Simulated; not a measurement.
# NaHg2: a listed cell, distorted in several ways

How do energy, forces, pressure and gap of NaHg2 change under random distortions, distortions that keep the symmetry? Each case is one self-consistent run.

Computed with an electronic-structure code (DFT PBE, scalar-relativistic, plane waves, PAW, unless a step's input says otherwise).

1 further run of the same task is left out (set aside as unsound or not needed).

### Step 1. The system as given

Symmetry: P6/mmm, No. 191, hexagonal system. Conventional cell: a = 5.029 Å, b = 5.029 Å, c = 3.230 Å, α = 90.00°, β = 90.00°, γ = 120.00°. Na (site symmetry 6/mmm) is surrounded by 2 Na at 3.23 Å and 12 Hg at 3.32 Å. Around Hg (site symmetry -6m2) lie 5 Hg at 2.90 to 3.23 Å and 6 Na at 3.32 Å.

Coordinates:

```
CELL_PARAMETERS angstrom
5.02900 0.00000 0.00000
-2.51450 4.35524 0.00000
0.00000 0.00000 3.23040
ATOMIC_POSITIONS crystal
Na 0.00000 0.00000 0.00000
Hg 0.33333 0.66667 0.50000
Hg 0.66667 0.33333 0.50000
```

The structure comes from the Crystallography Open Database.

### Step 2. A random distortion, cell strained

The change: strain xx, yy, zz, yz, xz, xy = -0.5, -1.0, -0.1, +1.0, -0.4, +0.1 %; atoms moved by 0.06 Å root mean square, at most 0.08 Å.

Contents of input.yaml:

```yaml
crystal:
  lattice:
    - [5.0059161333, 0.0046769693, -0.0184564272]
    - [-2.4989076924, 4.3103519071, 0.0527806246]
    - [-0.011855568, 0.032304, 3.22587744]
  atoms:
    - { symbol: Na, position: [-5.6142e-05, 0.0010171653, -0.0018418772] }
    - { symbol: Hg, position: [0.3268170619, 0.658843908, 0.4810333086] }
    - { symbol: Hg, position: [0.6732410686, 0.3401389267, 0.5208085686] }
basis:
  ecutwfc: 420
kpoints:
  mp_grid: { grid: [8, 8, 12] }
hamiltonian:
  xc: pbe
scf:
  occupations: { method: gaussian, width: 0.1 }
output:
  forces: true
  stress: true
  eigenvalues: true
  write_density: true
  write_potential: true
  elf: true
  volumetric_format: npy
```

On the command line:

```sh
$ dft run input.yaml --threads 1 --pin off --max-ram 1331MiB --backend cpu --events-out ev --progress --plain --runs-dir out
```

### Step 3. A distortion that keeps the symmetry

Contents of input.yaml:

```yaml
crystal:
  lattice:
    - [5.2829134114, 0.0, 0.0]
    - [-2.6414567057, 4.5751372203, 0.0]
    - [0.0, 0.0, 3.199678896]
  atoms:
    - { symbol: Na, position: [0.0, 0.0, 0.0] }
    - { symbol: Hg, position: [0.3333333333, 0.6666666667, 0.5] }
    - { symbol: Hg, position: [0.6666666667, 0.3333333333, 0.5] }
basis:
  ecutwfc: 420
kpoints:
  mp_grid: { grid: [12, 12, 14] }
hamiltonian:
  xc: pbe
scf:
  occupations: { method: gaussian, width: 0.1 }
output:
  forces: true
  stress: true
  eigenvalues: true
  populations: true
```

### Step 4. A distortion that keeps the symmetry

Edit input.yaml of step 3 so:

```diff
@@ -2,5 +2,5 @@
   lattice:
-    - [5.2829134114, 0.0, 0.0]
-    - [-2.6414567057, 4.5751372203, 0.0]
-    - [0.0, 0.0, 3.199678896]
+    - [5.0941750699, 0.0, 0.0]
+    - [-2.547087535, 4.4116850219, 0.0]
+    - [0.0, 0.0, 3.078441984]
   atoms:
```

### Step 5. A change within the space group

Edit input.yaml of step 4 so:

```diff
@@ -2,5 +2,5 @@
   lattice:
-    - [5.0941750699, 0.0, 0.0]
-    - [-2.547087535, 4.4116850219, 0.0]
-    - [0.0, 0.0, 3.078441984]
+    - [4.756477771, 0.0, 0.0]
+    - [-2.3782388855, 4.1192305822, 0.0]
+    - [0.0, 0.0, 3.346080624]
   atoms:
@@ -21,2 +21 @@
   eigenvalues: true
-  populations: true
```

### Step 6. A change within the space group

Edit input.yaml of step 5 so:

```diff
@@ -2,5 +2,5 @@
   lattice:
-    - [4.756477771, 0.0, 0.0]
-    - [-2.3782388855, 4.1192305822, 0.0]
-    - [0.0, 0.0, 3.346080624]
+    - [4.9454172724, 0.0, 0.0]
+    - [-2.4727086362, 4.2828569903, 0.0]
+    - [0.0, 0.0, 3.225166752]
   atoms:
@@ -21 +21,2 @@
   eigenvalues: true
+  populations: true
```

Q: Predict the outcome of this session. Wanted: for each run, case; energy; pressure; largest force.

As calculated:

| step | case | energy (meV/atom) | pressure (GPa) | largest force (eV/Å) | gap on the mesh (eV) |
| --- | --- | --- | --- | --- | --- |
| 2 | a random distortion, cell strained | +0.0 | 3.5 | 0.26 | 0.00 |
| 3 | a distortion that keeps the symmetry | -23.4* | -0.1 | 0.00 | 0.00 |
| 4 | a distortion that keeps the symmetry | -0.3* | 3.2 | 0.00 | 0.00 |
| 5 | a change within the space group | +79.5* | 8.2 | 0.00 | 0.00 |
| 6 | a change within the space group | +10.8* | 4.4 | 0.00 | 0.00 |

Energies are counted from step 2, with the smearing taken to zero; a star marks another k mesh, which can shift energies by itself, so starred rows don't rank against the others. A gap of 0.00 means none on the mesh at this level.

In words: Among the distorted cells of the listed formula and level the largest force, 0.26 eV/Å, acts on Hg2 in step 2. The pressure is 8.2 GPa in the smallest cell and -0.1 GPa in the largest; between them shape and moved atoms count too. The distorted cells of the listed formula and level show no gap on the mesh. The runs treat Hg without spin-orbit coupling.

Cost: 5 timed runs behind this (PBE single point; inputs of 3 atoms) took 24 s to 2.8 min of wall time each (median 34 s), on one thread (processor not recorded). The program was a development build.
